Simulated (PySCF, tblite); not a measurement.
# C₆H₁₃GaOS: geometry, infrared bands and NMR shifts

Aim: predict the infrared bands and NMR shifts of C₆H₁₃GaOS (`CC(=S)[C@@H]1CCC[O+]1[GaH3-]`).

Computed with tblite 0.8.0 and PySCF 2.14.0, with density-fitted response routines of our own, on a single molecule in the gas phase. Atoms are numbered from 0 throughout.

### Step 1. Starting geometry

22 atoms, charge 0, multiplicity 1; geometry from: force field or distance geometry start.

Bonds of the start (Å): C0–C1 1.50, C1–S2 1.46, C1–C3 1.51, C3–C4 1.53, C4–C5 1.52, C5–C6 1.52, C6–O7 1.42, O7–Ga8 1.86, O7–C3 1.41, C0–H9 1.11, C0–H10 1.11, C0–H11 1.10, C3–H12 1.14, C4–H13 1.10, C4–H14 1.11, C5–H15 1.10, C5–H16 1.11, C6–H17 1.10, C6–H18 1.12, Ga8–H19 1.61, Ga8–H20 1.62, Ga8–H21 1.61.

### Step 2. Geometry optimisation with GFN2-xTB

The job: settings as JSON, then the geometry in Å.

```
{"job": {"kind": "relax", "xc": "GFN2-xTB", "basis": "xTB"}, "charge": 0, "multiplicity": 1}
C      2.414300     0.634300    -0.454100
C      1.665900     0.055800     0.713400
S      2.391700    -0.171100     1.959700
C      0.227000    -0.395000     0.578600
C      0.129400    -1.687700    -0.235600
C     -1.039900    -1.438700    -1.174800
C     -1.595500    -0.107600    -0.707200
O     -0.530000     0.590600    -0.079100
Ga    -1.186600     1.884600     1.085600
H      1.745400     0.683300    -1.343200
H      2.740600     1.666300    -0.215700
H      3.284300     0.007800    -0.705000
H     -0.216700    -0.626900     1.602200
H     -0.062600    -2.563200     0.410200
H      1.047900    -1.875500    -0.834600
H     -0.679200    -1.348500    -2.209400
H     -1.794000    -2.243500    -1.100400
H     -1.981400     0.465700    -1.569400
H     -2.439600    -0.310100     0.006800
H     -2.078400     1.192700     2.236700
H     -2.098400     2.943200     0.267100
H      0.045000     2.662900     1.767300
```

On the command line:

```
$ OMP_NUM_THREADS=1 python probes_run.py task.json out
```

The driver reads the jobs from task.json and runs them one after another.

**Question.** This job is followed by: GFN2-xTB harmonic vibrations, gas phase; GIAO PBE0/pcSseg-1 NMR shielding, non-relativistic, gas phase. Predict these results of the whole session: strongest single infrared mode (GFN2-xTB); zero-point energy (GFN2-xTB); 13C shifts against TMS (PBE0/pcSseg-1); 1H shifts against TMS (PBE0/pcSseg-1, means over atoms taken as alike); 33S shifts against CS2 (PBE0/pcSseg-1); 17O shifts against H2O (PBE0/pcSseg-1); shieldings of Ga (PBE0/pcSseg-1).

**Answer**, as computed:

| quantity | value |
| --- | --- |
| strongest single infrared mode (GFN2-xTB) | 1753 cm⁻¹, 569 km/mol |
| zero-point energy (GFN2-xTB) | 105.2 kcal/mol |
| 13C shifts against TMS (PBE0/pcSseg-1) | 272.7, 96.1, 78.4, 42.9, 38.1, 29.5 ppm |
| 1H shifts against TMS (PBE0/pcSseg-1, means over atoms taken as alike) | 5.31, 4.73, 4.70, 3.98, 3.59, 2.54, 2.14, 2.00, 1.89 ppm |
| 33S shifts against CS2 (PBE0/pcSseg-1) | 1024 ppm |
| 17O shifts against H2O (PBE0/pcSseg-1) | 61.9 ppm |
| shieldings of Ga (PBE0/pcSseg-1) | Ga8 1435.3 ppm |

Relaxing lowered the energy by 1.514 eV in 193 steps; the close pair that moved most is O7–Ga8, from 1.861 to 2.057 Å. No mode is imaginary among the 60: a minimum at this level. The strongest single mode, at 1753 cm⁻¹, moves mainly H21 and H19. Unscaled tight-binding wavenumbers are off by several per cent, some by more. Its intensities can rank the bands wrongly. C1 (thiocarbonyl carbon) lies farthest downfield among carbon, at 272.7 ppm; the small n→π* gap of C=S deshields it strongly. H12 (hydrogen on an sp3 CH bonded to O) lies farthest downfield among hydrogen, at 5.31 ppm; its carbon carries O, an electronegative neighbour. At PBE0/pcSseg-1: Shielding is most anisotropic at S2 (span 2344 ppm, paramagnetic term -1577 ppm). Spin-orbit coupling is left out, which matters for shieldings and couplings at and beside the heavy atoms.

Wall times with 22 atoms in the input: PBE0/pcSseg-1 NMR shielding in PySCF, 2.1 min, on one thread of Arm Neoverse V1. The hosts were shared with other jobs.
